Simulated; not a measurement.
# HfMo: which structure is lowest, part 3 of 4

Aim: relax 2 candidate structures of HfMo by the same steps and rank them by energy.

DFT PBE, scalar-relativistic, plane waves, PAW.

### 7 A loose first relaxation (candidate B)


The input, input.yaml:

```yaml
crystal:
  lattice:
    - [5.3635820802, 0.0, 0.0]
    - [-2.6817910401, 4.6449983368, 0.0]
    - [0.0, 0.0, 4.327435542]
  atoms:
    - { symbol: Hf, position: [0.5, 0.0, 0.0] }
    - { symbol: Hf, position: [0.5, 0.5, 0.0] }
    - { symbol: Hf, position: [0.0, 0.5, 0.0] }
    - { symbol: Mo, position: [0.0, 0.0, 0.0] }
    - { symbol: Mo, position: [0.3333333333, 0.6666666667, 0.5] }
    - { symbol: Mo, position: [0.6666666667, 0.3333333333, 0.5] }
basis:
  ecutwfc: 420
kpoints:
  mp_grid: { grid: [6, 6, 4] }
hamiltonian:
  xc: pbe
scf:
  occupations: { method: gaussian, width: 0.1 }
  lower_state_search: "off"
output:
  forces: true
  stress: true
  eigenvalues: true
relax:
  adjacent_minimum: "off"
  f_tol: 0.04
  max_steps: 70
  cell: { stress_tol: 0.4 }
```

On the command line:

```console
dft run input.yaml --threads 1 --pin off --max-ram 2560MiB --backend cpu --events-out ev --progress --plain --runs-dir out
```

What it wrote:

```text
Warning: RAYON_NUM_THREADS=1 ignored (pool sized by the plan → 1); use --threads N
Engine: dft, aarch64-unknown-linux-gnu
Pseudopotentials: kind: paw
Pseudopotential: Hf, paw, valence charge 26, recommended cutoff 420 eV (normal), Hf.paw
Pseudopotential: Mo, paw, valence charge 14, recommended cutoff 420 eV (normal), Mo.paw
Functional definition: PBE
  parameter kappa = 0.804
  parameter beta = 0.06672455060314922
  exchange = pbe_x(kappa = kappa, mu = beta*pi^2/3)
  correlation = pbe_c(beta = beta)
Crystal: 6 atoms, lattice volume = 107.813 Å³
Basis set: ecut = 420 eV, 2097 PW (Γ), exchange–correlation on 72×72×60 points (8 copies of the dense FFT grid, shifted against one another)
Bands: 72, of which v1, the nominal top of the filled ones, is band 60 counted from 1 (59 counted from 0)
Symmetry: 24 space group operations
Space group: P6/mmm (ITA 191), of the structure as read, at distance tolerance 4.8e-5 Å
k-points: 21 of 144
Non-local potential: Hf, projectors of the file, l = 0: 3, l = 1: 2, l = 2: 2, l = 3: 3
Non-local potential: Mo, projectors of the file, l = 0: 3, l = 1: 2, l = 2: 2, l = 3: 1
PAW form: soft (Blöchl's): semilocal exchange-correlation on the pseudo side does not see the compensation charge
PAW one-centre angular grid: Hf, 590 points (default); XC on 64 Gauss nodes
PAW one-centre angular grid: Mo, 590 points (default); XC on 64 Gauss nodes
Initial density: superposition of atomic densities (neutral atoms: chi_scale 0, normalization atom), corrected by the library's trained network
Initial wavefunctions: pseudopotential atomic-orbital guess
Functional: x = pbe(κ = 0.804, μ = 0.2195149727645171), c = pbe(β = 0.06672455060314922)
SCF iter   1: F=—  HF=-62023.679110 eV  |F-HF|=—  |Δ(HF+E_count)|=         —  Δρ=1.08e-2  dr2=2.83e-1  ethr=1.77e-3  ⟨swp⟩=5.7  Hψ=4806  notcnv=0  defer=5
preconditioner: auto → LDOS  [insulator: Δε(μ)=0.124 eV  Ē_g=17.692 eV  σ=0.100 eV  W_gap=0.50  n_scr=44 (ndim 8)  ℏωp=37.2 eV  f_vac=0.020  D(μ)=3.98/eV (n_scr^D=26)  ε∞_Penn≈5.4  β→1.0]
SCF iter   2: F=—  HF=-62023.666739 eV  |F-HF|=—  |Δ(HF+E_count)|=   1.24e-2  Δρ=6.70e-3  dr2=1.36e-1  ethr=2.36e-4  ⟨swp⟩=2.0  Hψ=2218  notcnv=0  defer=88
SCF iter   3: F=—  HF=-62023.651532 eV  |F-HF|=—  |Δ(HF+E_count)|=   1.52e-2  Δρ=2.07e-3  dr2=9.88e-3  ethr=1.13e-4  ⟨swp⟩=2.0  Hψ=1748  notcnv=0  defer=88
SCF iter   4: F=—  HF=-62023.649689 eV  |F-HF|=—  |Δ(HF+E_count)|=   1.84e-3  Δρ=3.30e-4  dr2=7.61e-5  ethr=8.24e-6  ⟨swp⟩=2.1  Hψ=2264  notcnv=0  defer=88
SCF iter   5: F=—  HF=-62023.649742 eV  |F-HF|=—  |Δ(HF+E_count)|=   5.38e-5  Δρ=1.10e-4  dr2=9.86e-6  ethr=6.34e-8  ⟨swp⟩=3.1  Hψ=3058  notcnv=0  defer=9
SCF iter   6: F=—  HF=-62023.649737 eV  |F-HF|=—  |Δ(HF+E_count)|=   5.48e-6  Δρ=3.56e-5  dr2=7.22e-7  ethr=8.22e-9  ⟨swp⟩=2.3  Hψ=2707  notcnv=0  defer=9
SCF iter   7: F=-62023.649738 eV  HF=-62023.649738 eV  |F-HF|=1.19e-8  |Δ(HF+E_count)|=   6.40e-7  Δρ=8.48e-6  dr2=6.70e-8  ethr=8.33e-11  ⟨swp⟩=12.1  Hψ=8698  notcnv=0
SCF 1 converged in 7 iterations: F = -62023.649738 eV  dr2 = 6.70e-8
relax step   1: F+E_penalty+E_count = -62023.64973759 eV  Δ(F+E_penalty+E_count) = +0.000e0 eV  max|allowed force component| = 7.710e-18 eV/Å  Δτ_max = 0.0000 Å  P = +32.114 GPa  Ω = 107.813 Å³  (7 SCF iters, dr2 threshold 1.00e-7 eV, accepted)
Crystal: 6 atoms, lattice volume = 121.700 Å³
Basis set: ecut = 420 eV, 2379 PW (Γ), exchange–correlation on 72×72×60 points (8 copies of the dense FFT grid, shifted against one another)
Initial density: handed on by an earlier stage of this run
Initial wavefunctions: those handed on with the density
SCF iter   1: F=—  HF=-62026.086524 eV  |F-HF|=—  |Δ(HF+E_count)|=         —  Δρ=3.52e-2  dr2=4.50e0  ethr=3.10e-3  ⟨swp⟩=8.5  Hψ=6206  notcnv=0
preconditioner: auto → LDOS  [metal: Δε(μ)=0.012 eV  Ē_g=17.330 eV  σ=0.100 eV  W_gap=0.07  n_scr=44 (ndim 8)  ℏωp=35.0 eV  f_vac=0.032  D(μ)=6.00/eV (n_scr^D=58)  β→1.0]
SCF iter   2: F=—  HF=-62025.581130 eV  |F-HF|=—  |Δ(HF+E_count)|=   5.05e-1  Δρ=1.82e-2  dr2=8.39e-1  ethr=3.10e-3  ⟨swp⟩=2.0  Hψ=2173  notcnv=0  defer=95
SCF iter   3: F=—  HF=-62025.505540 eV  |F-HF|=—  |Δ(HF+E_count)|=   7.56e-2  Δρ=3.30e-3  dr2=3.12e-2  ethr=6.99e-4  ⟨swp⟩=2.0  Hψ=1863  notcnv=0  defer=95
SCF iter   4: F=—  HF=-62025.502881 eV  |F-HF|=—  |Δ(HF+E_count)|=   2.66e-3  Δρ=2.18e-3  dr2=1.00e-2  ethr=2.60e-5  ⟨swp⟩=2.0  Hψ=2672  notcnv=0  defer=93
SCF iter   5: F=—  HF=-62025.497764 eV  |F-HF|=—  |Δ(HF+E_count)|=   5.12e-3  Δρ=5.17e-4  dr2=1.43e-4  ethr=8.35e-6  ⟨swp⟩=2.0  Hψ=2653  notcnv=0  defer=93
SCF iter   6: F=—  HF=-62025.497778 eV  |F-HF|=—  |Δ(HF+E_count)|=   1.36e-5  Δρ=1.02e-4  dr2=1.12e-5  ethr=1.19e-7  ⟨swp⟩=2.0  Hψ=2730  notcnv=0  defer=93
SCF iter   7: F=—  HF=-62025.497778 eV  |F-HF|=—  |Δ(HF+E_count)|=   1.38e-7  Δρ=2.54e-5  dr2=4.99e-7  ethr=5.00e-10  ⟨swp⟩=10.1  Hψ=8268  notcnv=0
SCF iter   8: F=-62025.497777 eV  HF=-62025.497777 eV  |F-HF|=6.01e-8  |Δ(HF+E_count)|=   5.26e-7  Δρ=8.32e-6  dr2=8.78e-8  ethr=4.16e-10  ⟨swp⟩=5.2  Hψ=5709  notcnv=0
SCF 2 converged in 8 iterations: F = -62025.497777 eV  dr2 = 8.78e-8
relax step   2: F+E_penalty+E_count = -62025.49777724 eV  Δ(F+E_penalty+E_count) = -1.848e0 eV  max|allowed force component| = 5.551e-17 eV/Å  Δτ_max = 0.0000 Å  P = +9.603 GPa  Ω = 121.700 Å³  energy of the carried Pulay correction = -6.214e-3 eV  (8 SCF iters, dr2 threshold 6.00e-7 eV, accepted)
Crystal: 6 atoms, lattice volume = 128.759 Å³
Basis set: ecut = 420 eV, 2547 PW (Γ), exchange–correlation on 72×72×60 points (8 copies of the dense FFT grid, shifted against one another)
iter 1 solved again at ethr=9.86e-4 eV; its pass at ethr=3.10e-3 eV (dr2=1.18e0 eV) is discarded
SCF iter   1: F=—  HF=-62026.022458 eV  |F-HF|=—  |Δ(HF+E_count)|=         —  Δρ=1.81e-2  dr2=1.19e0  ethr=9.86e-4  ⟨swp⟩=1.0  Hψ=6792  notcnv=0
preconditioner: auto → LDOS  [metal: Δε(μ)=0.018 eV  Ē_g=13.502 eV  σ=0.100 eV  W_gap=0.10  n_scr=44 (ndim 8)  ℏωp=31.0 eV  f_vac=0.029  D(μ)=5.94/eV (n_scr^D=58)  β→1.0]
SCF iter   2: F=—  HF=-62025.934774 eV  |F-HF|=—  |Δ(HF+E_count)|=   8.77e-2  Δρ=1.36e-2  dr2=5.62e-1  ethr=9.86e-4  ⟨swp⟩=2.5  Hψ=2113  notcnv=0
SCF iter   3: F=—  HF=-62025.869402 eV  |F-HF|=—  |Δ(HF+E_count)|=   6.54e-2  Δρ=1.73e-3  dr2=7.64e-3  ethr=4.69e-4  ⟨swp⟩=2.0  Hψ=2658  notcnv=0  defer=67
SCF iter   4: F=—  HF=-62025.867107 eV  |F-HF|=—  |Δ(HF+E_count)|=   2.30e-3  Δρ=1.10e-3  dr2=3.70e-3  ethr=6.37e-6  ⟨swp⟩=2.1  Hψ=2524  notcnv=0  defer=67
SCF iter   5: F=—  HF=-62025.866756 eV  |F-HF|=—  |Δ(HF+E_count)|=   3.51e-4  Δρ=2.37e-4  dr2=3.62e-5  ethr=3.09e-6  ⟨swp⟩=2.0  Hψ=1684  notcnv=0  defer=67
SCF iter   6: F=—  HF=-62025.866904 eV  |F-HF|=—  |Δ(HF+E_count)|=   1.49e-4  Δρ=7.12e-5  dr2=3.90e-6  ethr=3.01e-8  ⟨swp⟩=2.0  Hψ=2679  notcnv=0  defer=67
SCF iter   7: F=-62025.866905 eV  HF=-62025.866905 eV  |F-HF|=9.53e-10  |Δ(HF+E_count)|=   8.06e-7  Δρ=2.17e-5  dr2=3.36e-7  ethr=5.00e-10  ⟨swp⟩=10.3  Hψ=7673  notcnv=0
the search or the solves at the SCF's close seem to have found levels that the self-consistency loop had missed (the run counts 1). By its estimate they hold under 1e-12 electrons; where the run keeps them, the occupations were computed again with them
SCF 3 converged in 7 iterations: F = -62025.866905 eV  dr2 = 3.36e-7
relax step   3: F+E_penalty+E_count = -62025.86690522 eV  Δ(F+E_penalty+E_count) = -3.691e-1 eV  max|allowed force component| = 5.551e-17 eV/Å  Δτ_max = 0.0000 Å  P = +2.053 GPa  Ω = 128.759 Å³  energy of the carried Pulay correction = -9.142e-3 eV  (7 SCF iters, dr2 threshold 6.00e-7 eV, accepted)
Crystal: 6 atoms, lattice volume = 131.065 Å³
iter 1 solved again at ethr=1.47e-4 eV; its pass at ethr=3.10e-3 eV (dr2=1.77e-1 eV) is discarded
SCF iter   1: F=—  HF=-62025.939381 eV  |F-HF|=—  |Δ(HF+E_count)|=         —  Δρ=7.26e-3  dr2=1.88e-1  ethr=1.47e-4  ⟨swp⟩=1.2  Hψ=6699  notcnv=0
preconditioner: auto → LDOS  [metal: Δε(μ)=0.035 eV  Ē_g=13.591 eV  σ=0.100 eV  W_gap=0.20  n_scr=44 (ndim 8)  ℏωp=30.8 eV  f_vac=0.025  D(μ)=6.50/eV (n_scr^D=58)  β→1.0]
SCF iter   2: F=—  HF=-62025.925555 eV  |F-HF|=—  |Δ(HF+E_count)|=   1.38e-2  Δρ=5.20e-3  dr2=7.59e-2  ethr=1.47e-4  ⟨swp⟩=2.0  Hψ=2072  notcnv=0
SCF iter   3: F=—  HF=-62025.915954 eV  |F-HF|=—  |Δ(HF+E_count)|=   9.60e-3  Δρ=6.57e-4  dr2=7.86e-4  ethr=6.33e-5  ⟨swp⟩=2.0  Hψ=2585  notcnv=0
SCF iter   4: F=—  HF=-62025.915574 eV  |F-HF|=—  |Δ(HF+E_count)|=   3.79e-4  Δρ=4.45e-4  dr2=5.07e-4  ethr=6.55e-7  ⟨swp⟩=2.0  Hψ=2778  notcnv=0
SCF iter   5: F=—  HF=-62025.915720 eV  |F-HF|=—  |Δ(HF+E_count)|=   1.46e-4  Δρ=1.03e-4  dr2=5.84e-6  ethr=4.22e-7  ⟨swp⟩=2.9  Hψ=2355  notcnv=0
SCF iter   6: F=—  HF=-62025.915724 eV  |F-HF|=—  |Δ(HF+E_count)|=   3.48e-6  Δρ=2.54e-5  dr2=5.34e-7  ethr=5.00e-10  ⟨swp⟩=7.4  Hψ=7710  notcnv=0
SCF iter   7: F=-62025.915724 eV  HF=-62025.915724 eV  |F-HF|=4.52e-8  |Δ(HF+E_count)|=   2.30e-7  Δρ=1.03e-5  dr2=7.53e-8  ethr=4.45e-10  ⟨swp⟩=4.0  Hψ=5361  notcnv=0
the search or the solves at the SCF's close seem to have found levels that the self-consistency loop had missed (the run counts 1). By its estimate they hold under 1e-12 electrons; where the run keeps them, the occupations were computed again with them
SCF 4 converged in 7 iterations: F = -62025.915724 eV  dr2 = 7.53e-8
relax step   4: F+E_penalty+E_count = -62025.91572353 eV  Δ(F+E_penalty+E_count) = -4.882e-2 eV  max|allowed force component| = 3.701e-17 eV/Å  Δτ_max = 0.0000 Å  P = +0.005 GPa  Ω = 131.065 Å³  energy of the carried Pulay correction = -1.009e-2 eV  (7 SCF iters, dr2 threshold 6.00e-7 eV, accepted)
Crystal: 6 atoms, lattice volume = 131.017 Å³
iter 1 solved again at ethr=8.97e-6 eV; its pass at ethr=3.10e-3 eV (dr2=1.08e-2 eV) is discarded
SCF iter   1: F=—  HF=-62025.919591 eV  |F-HF|=—  |Δ(HF+E_count)|=         —  Δρ=1.54e-3  dr2=1.02e-2  ethr=8.97e-6  ⟨swp⟩=2.3  Hψ=6388  notcnv=0
preconditioner: auto → LDOS  [metal: Δε(μ)=0.032 eV  Ē_g=13.653 eV  σ=0.100 eV  W_gap=0.18  n_scr=44 (ndim 8)  ℏωp=30.8 eV  f_vac=0.023  D(μ)=7.10/eV (n_scr^D=58)  β→1.0]
SCF iter   2: F=—  HF=-62025.918888 eV  |F-HF|=—  |Δ(HF+E_count)|=   7.02e-4  Δρ=8.26e-4  dr2=1.85e-3  ethr=8.47e-6  ⟨swp⟩=2.0  Hψ=1782  notcnv=0
SCF iter   3: F=—  HF=-62025.918713 eV  |F-HF|=—  |Δ(HF+E_count)|=   1.75e-4  Δρ=1.68e-4  dr2=8.08e-5  ethr=1.54e-6  ⟨swp⟩=2.0  Hψ=2363  notcnv=0
SCF iter   4: F=—  HF=-62025.918912 eV  |F-HF|=—  |Δ(HF+E_count)|=   1.99e-4  Δρ=2.97e-5  dr2=1.05e-6  ethr=6.74e-8  ⟨swp⟩=2.2  Hψ=2533  notcnv=0
SCF iter   5: F=-62025.918912 eV  HF=-62025.918912 eV  |F-HF|=4.30e-7  |Δ(HF+E_count)|=   8.12e-9  Δρ=1.56e-5  dr2=3.08e-7  ethr=5.00e-10  ⟨swp⟩=6.8  Hψ=6746  notcnv=0
SCF 5 converged in 5 iterations: F = -62025.918912 eV  dr2 = 3.08e-7
relax step   5: F+E_penalty+E_count = -62025.91891205 eV  Δ(F+E_penalty+E_count) = -3.189e-3 eV  max|allowed force component| = 3.701e-17 eV/Å  Δτ_max = 0.0000 Å  P = +0.083 GPa  Ω = 131.017 Å³  energy of the carried Pulay correction = -1.009e-2 eV  (5 SCF iters, dr2 threshold 6.00e-7 eV, accepted)
Basis set: ecut = 420 eV, 2547 PW (Γ), exchange–correlation on 80×80×60 points (8 copies of the dense FFT grid, shifted against one another)
Initial wavefunctions: pseudopotential atomic-orbital guess (no wavefunctions were taken with the density)
iter 1 solved again at ethr=1.80e-7 eV; its pass at ethr=3.10e-3 eV (dr2=2.16e-4 eV) is discarded
SCF iter   1: F=—  HF=-62025.931851 eV  |F-HF|=—  |Δ(HF+E_count)|=         —  Δρ=4.47e-4  dr2=2.21e-5  ethr=1.80e-7  ⟨swp⟩=3.9  Hψ=8916  notcnv=0
preconditioner: auto → LDOS  [metal: Δε(μ)=0.026 eV  Ē_g=13.659 eV  σ=0.100 eV  W_gap=0.14  n_scr=44 (ndim 8)  ℏωp=30.8 eV  f_vac=0.023  D(μ)=7.26/eV (n_scr^D=70)  β→1.0]
SCF iter   2: F=—  HF=-62025.932462 eV  |F-HF|=—  |Δ(HF+E_count)|=   6.11e-4  Δρ=1.07e-4  dr2=2.16e-5  ethr=1.85e-8  ⟨swp⟩=3.0  Hψ=3007  notcnv=0
SCF iter   3: F=—  HF=-62025.932443 eV  |F-HF|=—  |Δ(HF+E_count)|=   1.83e-5  Δρ=7.12e-5  dr2=6.78e-6  ethr=1.80e-8  ⟨swp⟩=2.9  Hψ=2861  notcnv=0
SCF iter   4: F=—  HF=-62025.932438 eV  |F-HF|=—  |Δ(HF+E_count)|=   4.97e-6  Δρ=1.43e-5  dr2=1.81e-7  ethr=5.65e-9  ⟨swp⟩=2.0  Hψ=2757  notcnv=0
SCF iter   5: F=—  HF=-62025.932438 eV  |F-HF|=—  |Δ(HF+E_count)|=   2.25e-7  Δρ=2.05e-6  dr2=5.98e-9  ethr=1.51e-10  ⟨swp⟩=2.6  Hψ=2793  notcnv=0
SCF iter   6: F=-62025.932438 eV  HF=-62025.932438 eV  |F-HF|=2.91e-10  |Δ(HF+E_count)|=  1.02e-10  Δρ=5.11e-7  dr2=3.84e-10  ethr=3.20e-12  ⟨swp⟩=4.8  Hψ=5763  notcnv=0
SCF 6 converged in 6 iterations: F = -62025.932438 eV  dr2 = 3.84e-10
relax step   6: F+E_penalty+E_count = -62025.93243807 eV  Δ(F+E_penalty+E_count) = -1.353e-2 eV  max|allowed force component| = 3.701e-17 eV/Å  Δτ_max = 0.0000 Å  P = +0.200 GPa  Ω = 131.017 Å³  stress off target by 2.24e-1 GPa  SCF on the basis re-selected at this cell (its energy is not comparable with the rows above)  (6 SCF iters)
basis re-selected at this cell: Δ(F+E_penalty+E_count) = -1.353e-2 eV, ΔP = +0.117 GPa vs the last step (what re-selecting the basis moved, of the pressure what is left beyond the Pulay correction that the steps carried, after the strain that the cell walked since its last selection, with what the two solves' SCF thresholds leave and, on support functions, any second-order correction that the steps lacked; it is no measure of the basis error at this ecutwfc). The dense FFT grid was sized anew with the basis: this SCF ran on 40×40×30 points, the steps before it on 36×36×30, so part of this shift can come from that change (see relax.cell in the input reference). This SCF's stress stands 2.24e-1 GPa from its target on what of the cell is left free (relax.cell.stress_tol is 4.00e-1 GPa) and its largest allowed force component is 3.70e-17 eV/Å (relax.f_tol is 4.00e-2 eV/Å): within both
SCF converged after 6 iterations
Free energy (F): -62025.932438 eV
Harris-Foulkes:  -62025.932438 eV  (|F-HF|=2.91e-10)
Internal energy: -62025.896136 eV  (E = F + TS)
E sigma→0 (E₀):  -62025.914287 eV
Entropy (-TS):   -0.036302 eV (-6.050 meV/atom)
Fermi energy:    16.655462 eV
--- Per-component energies (eV) ---
  E_band       = -410.969710
  E_kinetic    = 2605.277406
  E_local      = -22119.451481  (includes V_loc(G=0)·N_el)
  E_nonlocal   = -3293.832864
  E_hartree    = 10030.938736
  E_xc         = -1449.491365
  E_vxc        = -1483.551046  (∫ρ·V_xc dr)
  E_paw        = -30394.634354  (= ΣΔE_a)
  E_vpaw       = 3818.711145  (= ΣTr[D̂ρ^β])
  E_aug_tail   = 0.000124  (compensation charges beyond the density's cutoff)
  E_ewald      = -17404.702337
  E_smearing   = -0.036302  (= −TS)
  E_closure    = 0.000000  (closes the sum)
  Σ components = -62025.932438   (vs F -62025.932438, Δ=0.00e0)
--- Forces (eV/Å), atoms counted from 1 ---
  atom   1  Hf     0.00000000     0.00000000     0.00000000
  atom   2  Hf     0.00000000     0.00000000     0.00000000
  atom   3  Hf     0.00000000     0.00000000     0.00000000
  atom   4  Mo     0.00000000     0.00000000     0.00000000
  atom   5  Mo     0.00000000    -0.00000000     0.00000000
  atom   6  Mo     0.00000000     0.00000000     0.00000000
  max |Σ_I F_I| component: 1.68e-29 eV/Å
--- Stress (GPa, compression-positive) ---
        0.224191       0.000000       0.000000
        0.000000       0.224191       0.000000
        0.000000       0.000000       0.150782
  P = ⅓ Tr σ = 0.1997 GPa (1.997 kbar)
--- Band table (eV; the first three rows and the last of 21) ---
  k-point 0: bands = ["-44.5670", "-44.4695", "-44.4695", "-44.0894", "-43.5016", "-43.4952", "-18.3511", "-18.0953", "-18.0953", "-17.7611", "-17.6817", "-17.6817", "-17.6481", "-17.6211", "-17.6211", "-14.0090", "-13.4866", "-13.4866", "-13.1736", "-13.1736", "-13.1440", "-12.9665", "-12.8498", "-12.8498", "5.4612", "5.4818", "5.4818", "5.5063", "5.5104", "5.5104", "5.5122", "5.5349", "5.5349", "5.5396", "5.5463", "5.5463", "5.5545", "5.5545", "5.5557", "5.5695", "5.5695", "5.5704", "5.5737", "5.5737", "5.5798", "10.2609", "12.6321", "13.7178", "13.7178", "14.3042", "14.3042", "14.4091", "14.9779", "14.9779", "15.7659", "16.0489", "16.0489", "16.2116", "16.4433", "16.4433", "16.8033", "16.8033", "16.8204", "17.7277", "17.7277", "19.8760", "20.3002", "20.3002", "20.3213", "20.3622", "20.3622", "20.5715"]
  k-point 1: bands = ["-44.5598", "-44.4694", "-44.4694", "-44.0892", "-43.5038", "-43.5013", "-18.3531", "-18.0947", "-18.0947", "-17.7104", "-17.7058", "-17.7041", "-17.7041", "-17.6136", "-17.6136", "-13.9197", "-13.4959", "-13.4959", "-13.2323", "-13.1394", "-13.1394", "-12.9661", "-12.8563", "-12.8563", "5.4622", "5.4818", "5.4818", "5.4963", "5.5106", "5.5106", "5.5169", "5.5345", "5.5345", "5.5379", "5.5473", "5.5473", "5.5541", "5.5541", "5.5563", "5.5667", "5.5667", "5.5704", "5.5722", "5.5722", "5.5799", "10.8966", "13.1544", "13.4302", "13.4302", "14.0943", "14.3557", "14.3557", "14.3879", "15.1984", "15.1984", "15.8464", "15.8464", "16.3479", "16.3479", "17.3234", "17.5004", "17.5004", "18.1646", "18.3730", "18.4177", "18.4177", "19.0441", "19.9005", "19.9005", "20.1593", "20.1593", "20.5159"]
  k-point 2: bands = ["-44.5525", "-44.4692", "-44.4692", "-44.0891", "-43.5124", "-43.5011", "-18.3552", "-18.0942", "-18.0942", "-17.7612", "-17.7263", "-17.7263", "-17.6580", "-17.6060", "-17.6060", "-13.8325", "-13.5054", "-13.5054", "-13.3221", "-13.1055", "-13.1055", "-12.9657", "-12.8626", "-12.8626", "5.4631", "5.4819", "5.4819", "5.4869", "5.5105", "5.5105", "5.5219", "5.5336", "5.5336", "5.5363", "5.5485", "5.5485", "5.5532", "5.5532", "5.5569", "5.5652", "5.5652", "5.5703", "5.5707", "5.5707", "5.5800", "11.7582", "13.1495", "13.1495", "13.3579", "14.1066", "14.1488", "14.2020", "14.2020", "15.5022", "15.5022", "16.5159", "16.5159", "16.5451", "16.5451", "16.6927", "17.3195", "17.5976", "17.5976", "18.2641", "18.2641", "18.9707", "19.1879", "19.1879", "19.6181", "19.9718", "20.7033", "20.8728"]
  k-point 20: bands = ["-44.5093", "-44.5093", "-44.4703", "-44.0917", "-43.5068", "-43.5068", "-18.3551", "-18.0777", "-18.0777", "-17.7337", "-17.7051", "-17.7051", "-17.6670", "-17.6670", "-17.5982", "-13.5058", "-13.5058", "-13.3932", "-13.2142", "-13.2142", "-13.1152", "-13.1152", "-13.1055", "-13.0275", "5.4828", "5.5022", "5.5022", "5.5177", "5.5177", "5.5204", "5.5213", "5.5213", "5.5371", "5.5371", "5.5374", "5.5374", "5.5398", "5.5479", "5.5485", "5.5516", "5.5528", "5.5528", "5.5532", "5.5532", "5.5601", "13.7979", "13.7979", "13.8491", "14.4137", "14.4236", "14.4236", "15.2624", "15.2624", "15.4334", "15.4334", "15.4512", "15.7674", "15.7674", "15.7743", "16.5319", "16.5319", "16.8924", "17.4366", "17.4366", "17.8690", "18.0685", "18.2529", "18.2529", "19.0746", "19.7749", "19.7749", "19.9322"]
--- Relaxed structure (5 steps of the walk, 5 accepted, 1 SCFs on fresh bases) ---
  F+E_penalty+E_count = -62025.93243807 eV   max|allowed force component| = 3.701e-17 eV/Å   (the final SCF, on the basis selected at the relaxed cell)
  cell:  # Å, volume = 131.0175 Å³
    - [5.900077879217487, 0.0, 0.0]
    - [-2.9500389396087434, 5.109617327708958, 0.0]
    - [0.0, 0.0, 4.345933923406712]
  atoms:
    - { symbol: Hf, position: [0.5, -3.51854926855749e-34, 0.0] }
    - { symbol: Hf, position: [0.5, 0.5, 0.0] }
    - { symbol: Hf, position: [0.0, 0.5, 0.0] }
    - { symbol: Mo, position: [5.673104010972866e-35, 3.1672702090124703e-35, 0.0] }
    - { symbol: Mo, position: [0.3333333333333333, 0.6666666666666667, 0.5] }
    - { symbol: Mo, position: [0.6666666666666669, 0.3333333333333333, 0.5] }
```

Wall time 73 s (1 thread of Arm Neoverse V2, shared host); peak memory 0.48 GiB.

Step by step:

```csv
step,energy from step 1 (eV/cell),largest force component (eV/Å),pressure (GPa),volume (Å³)
1,0.0000,0.0000,32.11,107.81
2,-1.8480,0.0000,9.60,121.70
3,-2.2172,0.0000,2.05,128.76
4,-2.2660,0.0000,0.00,131.06
5,-2.2692,0.0000,0.08,131.02
6,-2.2827,0.0000,0.20,131.02
```

Step 1 is the start. Step 6 repeats the geometry before it on a plane-wave basis chosen anew for that cell, so its energy need not be comparable with the rows above.

|  | before | after | change |
| --- | --- | --- | --- |
| a (Å) | 5.364 | 5.900 | +10.0 % |
| b (Å) | 5.364 | 5.900 | +10.0 % |
| c (Å) | 4.327 | 4.346 | +0.4 % |
| volume (Å³/atom) | 17.97 | 21.84 | +21.5 % |
| shortest distance (Å) | 2.661 | 2.761 | +3.8 % |
| space group (0.01 Å) | P6/mmm | P6/mmm | same |

Forces and stress were held to the start's 24 operations: a distortion of lower symmetry was not tested.

(Part 3 of 4 ends here.)
